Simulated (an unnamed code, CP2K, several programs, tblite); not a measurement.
Energy against volume for NaScSe2 as one 8-atom ordering (I4_1/amd) on the rocksalt lattice, at fixed shape and fractional coordinates, computed by several methods (PBE and r2SCAN, where shown, with plane waves in the unnamed code); the cell shown is that of r2SCAN. With free coordinates or axes held, a curve is too stiff, and on another method's shape its minimum isn't the method's own volume. The symmetry is I4_1/amd (No. 141, tetragonal); a = 5.588 Å, c = 11.503 Å in the conventional setting, 22.45 Å³ an atom. Na has 6 Se at 2.80–3.08 Å; Se has 3 Sc at 2.67–2.80 Å and 3 Na at 2.80–3.08 Å; Sc has 6 Se at 2.67–2.80 Å. (Calculated; spin-unpolarised; the phase may be known or hypothetical.) Energies count from each curve's lowest point; fits are third-order Birch-Murnaghan.

```
Na Se Sc
1.0
    -2.79399    2.79399    5.75149
     2.79399   -2.79399    5.75149
     2.79399    2.79399   -5.75149
Na Se Sc
2 4 2
Direct
  0.75000 0.25000 0.50000
  0.00000 0.00000 0.00000
  0.48195 0.98195 0.50000
  0.73195 0.73195 0.00000
  0.01805 0.51805 0.50000
  0.26805 0.26805 0.00000
  0.25000 0.75000 0.50000
  0.50000 0.50000 0.00000
```

Question: PBE/DZVP (CP2K), on the shape of the cell shown, gives

| V (Å³/atom) | E (meV/atom) |
| --- | --- |
| 19.755 | 95.31 |
| 21.102 | 29.19 |
| 22.449 | 0.00 |
| 23.796 | 2.40 |
| 25.143 | 28.33 |

What equilibrium volume and bulk modulus follow?

Answer: V₀ = 23.02 Å³ an atom and B₀ = 56 GPa.

GFN1-xTB (tblite), on the shape of the cell shown, as a cluster of 64 atoms at the zone centre:

| V (Å³/atom) | E (meV/atom) |
| --- | --- |
| 19.755 | 0.00 |
| 21.102 | 3.04 |
| 22.449 | 27.94 |
| 23.796 | 70.33 |
| 25.143 | 126.91 |

This method gives a far smaller gap than DFT in a full basis, or none.
The lowest point is an end point, so the minimum isn't bracketed.

Question: GFN2-xTB (tblite), on the shape of the cell shown, as a cluster of 64 atoms at the zone centre, gives
```csv
V (Å³/atom),E (meV/atom)
19.755,61.54
21.102,13.02
22.449,0.00
23.796,11.97
25.143,41.04
```
What equilibrium volume and bulk modulus follow?

Answer: V₀ = 22.40 Å³ an atom and B₀ = 49 GPa.

Question: PBE/SZV (CP2K), on the shape of the cell shown, gives

| V (Å³/atom) | E (meV/atom) |
| --- | --- |
| 19.755 | 83.23 |
| 21.102 | 21.89 |
| 22.449 | 0.00 |
| 23.796 | 10.30 |
| 25.143 | 43.87 |

What equilibrium volume and bulk modulus follow?

Answer: V₀ = 22.65 Å³ an atom and B₀ = 60 GPa.

light PBE (260 eV, its own mesh), on the shape of the cell shown:
```csv
V (Å³/atom),E (meV/atom)
20.653,41.64
21.551,12.91
22.449,0.00
23.347,5.84
24.245,2.34
25.143,38.85
```
The points scatter about a smooth fit, as a low cutoff and a light mesh can make them, so no fit is quoted.

Spin-orbit coupling is left out.

Wall times, where recorded: PBE single point in the unnamed code (6 runs, 8 atoms), 1 to 1.7 s each on 2 threads. They ran on Arm Neoverse V1. Each time covers all that its run computed. The hosts were shared, and the unnamed code was a development build.
